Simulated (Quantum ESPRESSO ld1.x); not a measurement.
**The series with 36 electrons, Kr to Fm⁶⁴⁺**

What does a rising nuclear charge do to the levels of a fixed set of electrons? The series is run ion by ion, all in [Kr].

Program: Quantum ESPRESSO ld1.x 7.5. Level of theory: Dirac Kohn-Sham, relativistic LDA (MacDonald-Vosko exchange, VWN5 correlation), spin-unpolarised, spherical densities, point nucleus. These are calculated values, not measurements, unless marked.

### Step 1. The system

```
electrons     : 36
ions          : Kr, Ru⁸⁺, Te¹⁶⁺, Nd²⁴⁺, Er³²⁺, Os⁴⁰⁺, Po⁴⁸⁺, U⁵⁶⁺, Fm⁶⁴⁺
configuration : [Kr]
```

Outer shells as boxes (Hund's rule):

[Kr]
```
[Ar] core
3d [↑↓][↑↓][↑↓][↑↓][↑↓]
4s [↑↓]
4p [↑↓][↑↓][↑↓]
```

### Step 2. Kr

Contents of ld1.in:

```fortran
 &input
    zed=36.0,
    iswitch=1,
    rel=2,
    dft='RXC-VWN',
    config='[Kr]',
    rel_dist='average',
    verbosity='high',
    lsmall=.true.,
    prefix='ld1',
    max_out_wfc=37,
    file_charge='ld1.rho',
 /
```

The run is started by

```bash
OMP_NUM_THREADS=1 ld1.x < ld1.in > ld1.out
```

What it wrote:

```text
     Program LD1 v.7.5 starts

     --------------------------- All-electron run ----------------------------

     dirac relativistic calculation

     atomic number is 36.00
     dft =RXC-VWN   lsd =0 sic =0 latt =0  beta=0.20 tr2=1.0E-14
     Exchange-correlation= RXC-VWN
                           (   3   2   0   0   0   0   0)
     mesh =2025 r(mesh) = 100.33164 a.u. xmin = -8.00 dx = 0.00800
     1 Ry =  13.60569312 eV, c = 137.03599908

     n l j   nl                  e(Ry)          e(Ha)          e(eV)
     Spin orbit split results
     1 0 0.5 1S 1( 2.00)   -1034.912817835    -517.456408918 -14080.7062085
     2 0 0.5 2S 1( 2.00)    -136.419274446     -68.209637223  -1856.0787842
     2 1 0.5 2P 1( 2.00)    -123.506374860     -61.753187430  -1680.3898351
     2 1 1.5 2P 1( 4.00)    -119.579424684     -59.789712342  -1626.9609561
     3 0 0.5 3S 1( 2.00)     -19.278637272      -9.639318636   -262.2992226
     3 1 0.5 3P 1( 2.00)     -14.694638792      -7.347319396   -199.9307460
     3 1 1.5 3P 1( 4.00)     -14.115153734      -7.057576867   -192.0464501
     4 0 0.5 4S 1( 2.00)      -1.702746796      -0.851373398    -23.1670504
     4 1 0.5 4P 1( 2.00)      -0.722649045      -0.361324523     -9.8321411
     4 1 1.5 4P 1( 4.00)      -0.674845516      -0.337422758     -9.1817410
     3 2 1.5 3D 1( 4.00)      -6.064279495      -3.032139748    -82.5087258
     3 2 2.5 3D 1( 6.00)      -5.968562876      -2.984281438    -81.2064349
     Averaged results
     1 0     1S 1( 2.00)   -1034.912817835    -517.456408918 -14080.7062085
     2 0     2S 1( 2.00)    -136.419274446     -68.209637223  -1856.0787842
     2 1     2P 1( 6.00)    -120.888408076     -60.444204038  -1644.7705824
     3 0     3S 1( 2.00)     -19.278637272      -9.639318636   -262.2992226
     3 1     3P 1( 6.00)     -14.308315420      -7.154157710   -194.6745487
     4 0     4S 1( 2.00)      -1.702746796      -0.851373398    -23.1670504
     4 1     4P 1( 6.00)      -0.690780026      -0.345390013     -9.3985410
     3 2     3D 1(10.00)      -6.006849524      -3.003424762    -81.7273513

     final scf error:  4.4E-15 reached in  32 iterations

     Etot =   -5568.398466 Ry,   -2784.199233 Ha,  -75761.920711 eV

     Ekin =    5705.139718 Ry,    2852.569859 Ha,   77622.380228 eV
     Encl =  -13456.659648 Ry,   -6728.329824 Ha, -183087.181634 eV
     Eh   =    2363.464830 Ry,    1181.732415 Ha,   32156.577188 eV
     Exc  =    -180.343366 Ry,     -90.171683 Ha,   -2453.696493 eV

     normalization and overlap integrals

     s(1S/1S) =  1.000000  <r> =   0.0416  <r2> =    0.0023  r(max) =   0.0271
     LC norm =  0.98304228 + SC norm =  0.01695772 =  1.00000000
     s(1S/2S) =  0.000000
     s(1S/3S) = -0.000000
     s(1S/4S) =  0.000000
     s(2S/2S) =  1.000000  <r> =   0.1838  <r2> =    0.0399  r(max) =   0.1551
     LC norm =  0.99662642 + SC norm =  0.00337358 =  1.00000000
     s(2S/3S) =  0.000000
     s(2S/4S) = -0.000000
     s(2P/2P) =  1.000000  <r> =   0.1576  <r2> =    0.0305  r(max) =   0.1211
     LC norm =  0.99662371 + SC norm =  0.00337629 =  1.00000000
     s(2P/3P) =  0.000000
     s(2P/4P) = -0.000000
     s(2P/2P) =  1.000000  <r> =   0.1616  <r2> =    0.0319  r(max) =   0.1250
     LC norm =  0.99670688 + SC norm =  0.00329312 =  1.00000000
     s(2P/3P) =  0.000000
     s(2P/4P) = -0.000000
     s(3S/3S) =  1.000000  <r> =   0.5320  <r2> =    0.3256  r(max) =   0.4679
     LC norm =  0.99917354 + SC norm =  0.00082646 =  1.00000000
     s(3S/4S) =  0.000000
     s(3P/3P) =  1.000000  <r> =   0.5346  <r2> =    0.3349  r(max) =   0.4568
     LC norm =  0.99922307 + SC norm =  0.00077693 =  1.00000000
     s(3P/4P) =  0.000000
     s(3P/3P) =  1.000000  <r> =   0.5452  <r2> =    0.3481  r(max) =   0.4679
     LC norm =  0.99924595 + SC norm =  0.00075405 =  1.00000000
     s(3P/4P) =  0.000000
     s(4S/4S) =  1.000000  <r> =   1.5700  <r2> =    2.8308  r(max) =   1.3344
     LC norm =  0.99986729 + SC norm =  0.00013271 =  1.00000000
     s(4P/4P) =  1.000000  <r> =   1.9119  <r2> =    4.3085  r(max) =   1.5288
     LC norm =  0.99990855 + SC norm =  0.00009145 =  1.00000000
     s(4P/4P) =  1.000000  <r> =   1.9614  <r2> =    4.5391  r(max) =   1.5535
     LC norm =  0.99991277 + SC norm =  0.00008723 =  1.00000000
     s(3D/3D) =  1.000000  <r> =   0.5541  <r2> =    0.3787  r(max) =   0.4084
     LC norm =  0.99936383 + SC norm =  0.00063617 =  1.00000000
     s(3D/3D) =  1.000000  <r> =   0.5580  <r2> =    0.3840  r(max) =   0.4117
     LC norm =  0.99937037 + SC norm =  0.00062963 =  1.00000000

     LC charge = 35.92606961 + SC charge =  0.07393039 = 36.00000000

     ------------------------ End of All-electron run ------------------------
```

Run time: 0.83 s. Hardware: 1 thread of Intel Xeon at 2.60GHz, shared host; peak memory 0.11 GiB.

Highest occupied level: 4p3/2 at -9.182 eV.

Sizes of the orbitals, from the radial functions (bohr):

| level | occupation | energy (eV) | <r> | outermost maximum (interpolated) | 90 % within | nodes |
| --- | --- | --- | --- | --- | --- | --- |
| 3s1/2 | 2 | -262.30 | 0.5320 | 0.468 | 0.792 | 2 |
| 3p1/2 | 2 | -199.93 | 0.5346 | 0.458 | 0.816 | 1 |
| 3p3/2 | 4 | -192.05 | 0.5452 | 0.467 | 0.832 | 1 |
| 3d3/2 | 4 | -82.509 | 0.5541 | 0.409 | 0.909 | 0 |
| 3d5/2 | 6 | -81.206 | 0.5580 | 0.411 | 0.915 | 0 |
| 4s1/2 | 2 | -23.167 | 1.570 | 1.34 | 2.34 | 3 |
| 4p1/2 | 2 | -9.832 | 1.912 | 1.52 | 2.96 | 2 |
| 4p3/2 | 4 | -9.182 | 1.961 | 1.56 | 3.04 | 2 |

The radial density on a logarithmic grid:

| r (bohr) | 4πr²ρ (e/bohr) |
| --- | --- |
| 0.00139 | 0.8906 |
| 0.00208 | 1.834 |
| 0.00313 | 3.738 |
| 0.00467 | 7.243 |
| 0.00702 | 13.45 |
| 0.0105 | 22.73 |
| 0.0157 | 34.35 |
| 0.0235 | 43.33 |
| 0.0353 | 43.80 |
| 0.0527 | 37.90 |
| 0.0792 | 40.85 |
| 0.118 | 52.63 |
| 0.178 | 44.86 |
| 0.265 | 29.97 |
| 0.399 | 36.56 |
| 0.595 | 27.55 |
| 0.894 | 9.428 |
| 1.33 | 5.859 |
| 2.01 | 3.749 |
| 2.99 | 1.022 |
| 4.50 | 0.09769 |

### Step 3. Ru⁸⁺

Changes to ld1.in since step 2:

```diff
@@ -1,3 +1,3 @@
  &input
-    zed=36.0,
+    zed=44.0,
     iswitch=1,
@@ -5,3 +5,3 @@
     dft='RXC-VWN',
-    config='[Kr]',
+    config='[Kr] 5s0 4d0',
     rel_dist='average',
```

The run is started by

```bash
OMP_NUM_THREADS=1 ld1.x < ld1.in > ld1.out
```

What it wrote:

```text
     Program LD1 v.7.5 starts

     --------------------------- All-electron run ----------------------------

     dirac relativistic calculation

     atomic number is 44.00
     dft =RXC-VWN   lsd =0 sic =0 latt =0  beta=0.20 tr2=1.0E-14
     Exchange-correlation= RXC-VWN
                           (   3   2   0   0   0   0   0)
     mesh =2049 r(mesh) =  99.46545 a.u. xmin = -8.00 dx = 0.00800
     1 Ry =  13.60569312 eV, c = 137.03599908

     n l j   nl                  e(Ry)          e(Ha)          e(eV)
     Spin orbit split results
     1 0 0.5 1S 1( 2.00)   -1612.778692726    -806.389346363 -21942.9719685
     2 0 0.5 2S 1( 2.00)    -240.888335728    -120.444167864  -3277.4527728
     2 1 0.5 2P 1( 2.00)    -223.687329979    -111.843664990  -3043.4211672
     2 1 1.5 2P 1( 4.00)    -214.147585907    -107.073792954  -2913.6263369
     3 0 0.5 3S 1( 2.00)     -50.555061252     -25.277530626   -687.8366492
     3 1 0.5 3P 1( 2.00)     -43.842003086     -21.921001543   -596.5008399
     3 1 1.5 3P 1( 4.00)     -42.211709542     -21.105854771   -574.3195662
     4 0 0.5 4S 1( 2.00)     -14.800228354      -7.400114177   -201.3673651
     4 1 0.5 4P 1( 2.00)     -12.644968796      -6.322484398   -172.0435650
     4 1 1.5 4P 1( 4.00)     -12.339786773      -6.169893387   -167.8913520
     3 2 1.5 3D 1( 4.00)     -30.256976556     -15.128488278   -411.6671379
     3 2 2.5 3D 1( 6.00)     -29.936341686     -14.968170843   -407.3046782
     5 0 0.5 5S 1( 0.00)      -6.524786802      -3.262393401    -88.7742469
     4 2 1.5 4D 1( 0.00)      -8.869302819      -4.434651409   -120.6730124
     4 2 2.5 4D 1( 0.00)      -8.821298808      -4.410649404   -120.0198845
     Averaged results
     1 0     1S 1( 2.00)   -1612.778692726    -806.389346363 -21942.9719685
     2 0     2S 1( 2.00)    -240.888335728    -120.444167864  -3277.4527728
     2 1     2P 1( 6.00)    -217.327500598    -108.663750299  -2956.8912803
     3 0     3S 1( 2.00)     -50.555061252     -25.277530626   -687.8366492
     3 1     3P 1( 6.00)     -42.755140723     -21.377570362   -581.7133241
     4 0     4S 1( 2.00)     -14.800228354      -7.400114177   -201.3673651
     4 1     4P 1( 6.00)     -12.441514114      -6.220757057   -169.2754230
     3 2     3D 1(10.00)     -30.064595634     -15.032297817   -409.0496621
     5 0     5S 1( 0.00)      -6.524786802      -3.262393401    -88.7742469
     4 2     4D 1( 0.00)      -8.840500412      -4.420250206   -120.2811357

     final scf error:  7.6E-15 reached in  17 iterations

     Etot =   -9010.641469 Ry,   -4505.320735 Ha, -122596.022671 eV

     Ekin =    9354.792459 Ry,    4677.396230 Ha,  127278.435430 eV
     Encl =  -21435.498429 Ry,  -10717.749215 Ha, -291644.813564 eV
     Eh   =    3307.874120 Ry,    1653.937060 Ha,   45005.920172 eV
     Exc  =    -237.809620 Ry,    -118.904810 Ha,   -3235.564709 eV

     normalization and overlap integrals

     s(1S/1S) =  1.000000  <r> =   0.0336  <r2> =    0.0015  r(max) =   0.0218
     s(2S/2S) =  1.000000  <r> =   0.1457  <r2> =    0.0251  r(max) =   0.1229
     s(2P/2P) =  1.000000  <r> =   0.1239  <r2> =    0.0188  r(max) =   0.0959
     s(2P/2P) =  1.000000  <r> =   0.1286  <r2> =    0.0202  r(max) =   0.0998
     s(3S/3S) =  1.000000  <r> =   0.4031  <r2> =    0.1861  r(max) =   0.3620
     s(3P/3P) =  1.000000  <r> =   0.3956  <r2> =    0.1821  r(max) =   0.3478
     s(3P/3P) =  1.000000  <r> =   0.4062  <r2> =    0.1918  r(max) =   0.3591
     s(4S/4S) =  1.000000  <r> =   0.9657  <r2> =    1.0495  r(max) =   0.8939
     s(4P/4P) =  1.000000  <r> =   1.0167  <r2> =    1.1702  r(max) =   0.9304
     s(4P/4P) =  1.000000  <r> =   1.0382  <r2> =    1.2195  r(max) =   0.9530
     s(3D/3D) =  1.000000  <r> =   0.3805  <r2> =    0.1733  r(max) =   0.2987
     s(3D/3D) =  1.000000  <r> =   0.3839  <r2> =    0.1763  r(max) =   0.3011
     s(5S/5S) =  1.000000  <r> =   1.9363  <r2> =    4.1813  r(max) =   1.8961
     s(4D/4D) =  1.000000  <r> =   1.1748  <r2> =    1.5806  r(max) =   1.0490
     s(4D/4D) =  1.000000  <r> =   1.1815  <r2> =    1.5981  r(max) =   1.0574

     LC charge = 35.88037035 + SC charge =  0.11962965 = 36.00000000

     [... 33 lines of zero overlaps and component norms left out above ...]
     ------------------------ End of All-electron run ------------------------
```

Wall time 0.65 s (1 thread of Intel Xeon at 2.60GHz, shared host); peak memory 0.11 GiB.

Highest occupied level: 4p3/2 at -167.89 eV.

### Step 4. Te¹⁶⁺

Changes to ld1.in since step 3:

```diff
@@ -1,3 +1,3 @@
  &input
-    zed=44.0,
+    zed=52.0,
     iswitch=1,
```

The run is started by

```bash
OMP_NUM_THREADS=1 ld1.x < ld1.in > ld1.out
```

What it wrote:

```text
     Program LD1 v.7.5 starts

     --------------------------- All-electron run ----------------------------

     dirac relativistic calculation

     atomic number is 52.00
     dft =RXC-VWN   lsd =0 sic =0 latt =0  beta=0.20 tr2=1.0E-14
     Exchange-correlation= RXC-VWN
                           (   3   2   0   0   0   0   0)
     mesh =2071 r(mesh) = 100.35925 a.u. xmin = -8.00 dx = 0.00800
     1 Ry =  13.60569312 eV, c = 137.03599908

     n l j   nl                  e(Ry)          e(Ha)          e(eV)
     Spin orbit split results
     1 0 0.5 1S 1( 2.00)   -2338.605340988   -1169.302670494 -31818.3466053
     2 0 0.5 2S 1( 2.00)    -383.820441467    -191.910220734  -5222.1431409
     2 1 0.5 2P 1( 2.00)    -361.954352017    -180.977176009  -4924.6398381
     2 1 1.5 2P 1( 4.00)    -341.962842947    -170.981421473  -4652.6415006
     3 0 0.5 3S 1( 2.00)     -98.608496814     -49.304248407  -1341.6369470
     3 1 0.5 3P 1( 2.00)     -89.579259420     -44.789629710  -1218.7879139
     3 1 1.5 3P 1( 4.00)     -85.788606878     -42.894303439  -1167.2134586
     4 0 0.5 4S 1( 2.00)     -37.151344062     -18.575672031   -505.4697864
     4 1 0.5 4P 1( 2.00)     -33.791741387     -16.895870693   -459.7600634
     4 1 1.5 4P 1( 4.00)     -32.864880228     -16.432440114   -447.1494749
     3 2 1.5 3D 1( 4.00)     -69.845852879     -34.922926440   -950.3012402
     3 2 2.5 3D 1( 6.00)     -69.040805021     -34.520402510   -939.3480061
     5 0 0.5 5S 1( 0.00)     -19.064581935      -9.532290967   -259.3868513
     4 2 1.5 4D 1( 0.00)     -27.250401485     -13.625200742   -370.7606001
     4 2 2.5 4D 1( 0.00)     -27.071330803     -13.535665402   -368.3242193
     Averaged results
     1 0     1S 1( 2.00)   -2338.605340988   -1169.302670494 -31818.3466053
     2 0     2S 1( 2.00)    -383.820441467    -191.910220734  -5222.1431409
     2 1     2P 1( 6.00)    -348.626679303    -174.313339652  -4743.3076131
     3 0     3S 1( 2.00)     -98.608496814     -49.304248407  -1341.6369470
     3 1     3P 1( 6.00)     -87.052157726     -43.526078863  -1184.4049437
     4 0     4S 1( 2.00)     -37.151344062     -18.575672031   -505.4697864
     4 1     4P 1( 6.00)     -33.173833948     -16.586916974   -451.3530044
     3 2     3D 1(10.00)     -69.362824164     -34.681412082   -943.7292997
     5 0     5S 1( 0.00)     -19.064581935      -9.532290967   -259.3868513
     4 2     4D 1( 0.00)     -27.142959076     -13.571479538   -369.2987716

     final scf error:  4.2E-15 reached in  19 iterations

     Etot =  -13373.866710 Ry,   -6686.933355 Ha, -181960.726327 eV

     Ekin =   14116.596235 Ry,    7058.298118 Ha,  192066.076320 eV
     Encl =  -31433.315209 Ry,  -15716.657605 Ha, -427672.040575 eV
     Eh   =    4235.910339 Ry,    2117.955170 Ha,   57632.496174 eV
     Exc  =    -293.058076 Ry,    -146.529038 Ha,   -3987.258246 eV

     normalization and overlap integrals

     s(1S/1S) =  1.000000  <r> =   0.0279  <r2> =    0.0011  r(max) =   0.0180
     s(2S/2S) =  1.000000  <r> =   0.1197  <r2> =    0.0170  r(max) =   0.1015
     s(2P/2P) =  1.000000  <r> =   0.1010  <r2> =    0.0125  r(max) =   0.0786
     s(2P/2P) =  1.000000  <r> =   0.1065  <r2> =    0.0138  r(max) =   0.0831
     s(3S/3S) =  1.000000  <r> =   0.3209  <r2> =    0.1178  r(max) =   0.2919
     s(3P/3P) =  1.000000  <r> =   0.3106  <r2> =    0.1121  r(max) =   0.2782
     s(3P/3P) =  1.000000  <r> =   0.3218  <r2> =    0.1200  r(max) =   0.2896
     s(4S/4S) =  1.000000  <r> =   0.7074  <r2> =    0.5619  r(max) =   0.6762
     s(4P/4P) =  1.000000  <r> =   0.7223  <r2> =    0.5894  r(max) =   0.6871
     s(4P/4P) =  1.000000  <r> =   0.7413  <r2> =    0.6204  r(max) =   0.7038
     s(3D/3D) =  1.000000  <r> =   0.2913  <r2> =    0.1003  r(max) =   0.2352
     s(3D/3D) =  1.000000  <r> =   0.2948  <r2> =    0.1026  r(max) =   0.2371
     s(5S/5S) =  1.000000  <r> =   1.2973  <r2> =    1.8775  r(max) =   1.3031
     s(4D/4D) =  1.000000  <r> =   0.7703  <r2> =    0.6778  r(max) =   0.7209
     s(4D/4D) =  1.000000  <r> =   0.7759  <r2> =    0.6873  r(max) =   0.7267

     LC charge = 35.82245618 + SC charge =  0.17754382 = 36.00000000

     [... 33 lines of zero overlaps and component norms left out above ...]
     ------------------------ End of All-electron run ------------------------
```

It took 0.91 s on 1 thread of Intel Xeon at 2.60GHz, shared host; peak memory 0.11 GiB.

4p3/2 is the highest filled level (-447.15 eV).

(Continued in part 2 of 3.)
